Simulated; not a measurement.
# Rh⁺ in [Ar] 3d10 4s2 4p5.75 4d8 5p0.25: an all-electron calculation

Aim: the levels, the sizes of the orbitals and the parts of the energy of the rhodium ion Rh+.

The numbers are computed with a radial shooting solver on a logarithmic mesh, Libxc functionals (scalar-relativistic Kohn-Sham, LDA (Slater exchange, Perdew-Wang correlation), spin-polarised, spherical densities, finite nucleus; open shells are filled with parallel spins first), except any that are marked as measured or tabulated.

**1. Starting point**

```
element            : rhodium (Z = 45)
charge             : +1
electrons          : 44
configuration      : [Ar] 3d10 4s2 4p5.75 4d8 5p0.25
nuclear rms radius : 4.4945 fm
```

In the logs a row gives level, spin channel, occupation and eigenvalue; Etot, Ekin, Encl (electron-nucleus), Eh (Hartree) and Exc are energies, all in hartree; err is the last residual, it the number of iterations.

**2. The calculation**

Input:

```text
Z 45
configuration [Ar] 3d10 4s2 4p5.75 4d8 5p0.25
relativity scalar-relativistic
functional lda,pw
spin polarised
nucleus finite rms 4.4945 fm
c 137.035999084
```

Started as:

```bash
python run_ks.py task.json out
```

The same process makes all the runs of this session.

What it wrote:

```text
1s      1   1.0000        -845.89820135
2s      1   1.0000        -122.97273838
2p      1   3.0000        -110.32607263
3s      1   1.0000         -22.24931572
3p      1   3.0000         -18.09151758
3d      1   5.0000         -11.42020044
4s      1   1.0000          -3.40555556
4p      1   3.0000          -2.22756731
4d      1   5.0000          -0.57933304
5p      1   0.2500          -0.26076862
1s      2   1.0000        -845.89582678
2s      2   1.0000        -122.96014635
2p      2   3.0000        -110.31530418
3s      2   1.0000         -22.23899055
3p      2   3.0000         -18.08027781
3d      2   5.0000         -11.40612080
4s      2   1.0000          -3.34949240
4p      2   2.7500          -2.17057177
4d      2   3.0000          -0.52732464
5p      2   0.0000          -0.24151100
Etot -4778.679492280446
Ekin 4947.50424432221
Encl -11524.065597611927
Eh 1931.4705948652656
Exc -133.5887338559944
err 1.403006174180022e-09
it 15
```

Residual by iteration: 4.6e+00, 2.1e+00, 4.1e-01, 3.1e-01, 3.9e-03, 5.6e-03, 4.9e-04, 2.2e-04, 5.2e-05, 2.1e-05, 1.7e-06, 4.1e-08, 2.3e-08, 1.4e-09, 1.4e-09.

**3. Radial structure**

From the orbitals of this run (lengths in bohr):

```tsv
level	occupation	energy (eV)	<r>	outermost maximum (interpolated)	90 % within	nodes
1s up	1	-23018	0.03266	0.0212	0.0586	0
1s down	1	-23018	0.03266	0.0212	0.0586	0
2s up	1	-3346.3	0.1421	0.120	0.219	1
2s down	1	-3345.9	0.1421	0.120	0.219	1
2p up	3	-3002.1	0.1238	0.0958	0.202	0
2p down	3	-3001.8	0.1238	0.0958	0.202	0
3s up	1	-605.43	0.3914	0.352	0.577	2
3s down	1	-605.15	0.3914	0.352	0.577	2
3p up	3	-492.30	0.3911	0.345	0.590	1
3p down	3	-491.99	0.3910	0.345	0.589	1
3d up	5	-310.76	0.3707	0.291	0.589	0
3d down	5	-310.38	0.3706	0.291	0.589	0
4s up	1	-92.670	0.9785	0.880	1.42	3
4s down	1	-91.144	0.9779	0.879	1.42	3
4p up	3	-60.615	1.078	0.942	1.60	2
4p down	2.75	-59.064	1.079	0.941	1.60	2
4d up	5	-15.764	1.509	1.14	2.42	1
4d down	3	-14.349	1.532	1.14	2.47	1
5p up	0.25	-7.096	3.673	3.08	5.49	3
5p down	0	-6.572	3.788	3.15	5.68	3
```

The radial density on a logarithmic grid:

```tsv
r (bohr)	4πr²ρ (e/bohr)
0.00111	1.284
0.00174	2.828
0.00270	5.953
0.00423	12.09
0.00657	22.50
0.0103	37.61
0.0160	52.29
0.0250	57.03
0.0388	50.24
0.0607	54.25
0.0943	71.28
0.148	57.52
0.229	49.04
0.359	52.77
0.557	20.30
0.872	15.46
1.35	10.16
2.12	2.599
3.29	0.4163
5.15	0.04315
```

Electron localisation function: r (bohr), ELF and a bar.

```
  0.00111  1.00 ##############################
  0.00174  1.00 ##############################
  0.00270  1.00 ##############################
  0.00423  1.00 ##############################
  0.00657  1.00 ##############################
   0.0103  1.00 ##############################
   0.0160  0.98 ##############################
   0.0250  0.88 ###########################
   0.0388  0.43 #############
   0.0607  0.39 ############
   0.0943  0.75 ######################
    0.148  0.53 ################
    0.229  0.39 ############
    0.359  0.77 #######################
    0.557  0.29 #########
    0.872  0.62 ###################
     1.35  0.66 ####################
     2.12  0.23 #######
     3.29  0.05 #
     5.15  0.02
```

Slater integrals of the outer shells (eV):

```tsv
integral	shells	value
F0	5p, 5p	6.689
F2	5p, 5p	3.567
F0	5p, 4d	8.386
F2	5p, 4d	2.346
G1	5p, 4d	1.110
G3	5p, 4d	0.872
F0	5p, 4p	8.632
F2	5p, 4p	1.626
G0	5p, 4p	0.311
G2	5p, 4p	0.389
```

X-ray form factor f at sin θ/λ (1/Å): 0.05: 43.30, 0.15: 38.88, 0.25: 33.29, 0.4: 26.39, 0.6: 20.81, 1: 14.42, 1.5: 8.89.

**4. What came out**

```
                        quantity                   value
                    total energy     -4778.67949 hartree
exchange-correlation share of it                  2.80 %
                            −T/E                  1.0353
          highest occupied level        5p up, -7.096 eV
    most extended occupied level  5p up, <r> = 3.67 bohr
 radius at density 0.001 e/bohr³               3.88 bohr
    maxima of the radial density                       4
```

What this shows: 5 principal shells are occupied and 4 maxima appear in the radial density; where shells overlap, one shows as a shoulder or not at all. −T/E is 1.035: with relativity the kinetic term as defined here no longer equals −E. This is not the tabulated ground configuration, so its levels and sizes aren't those of the ground state, and no measured value stands beside it.

Run time: the run behind this took 0.26 s on one thread (processor not recorded).
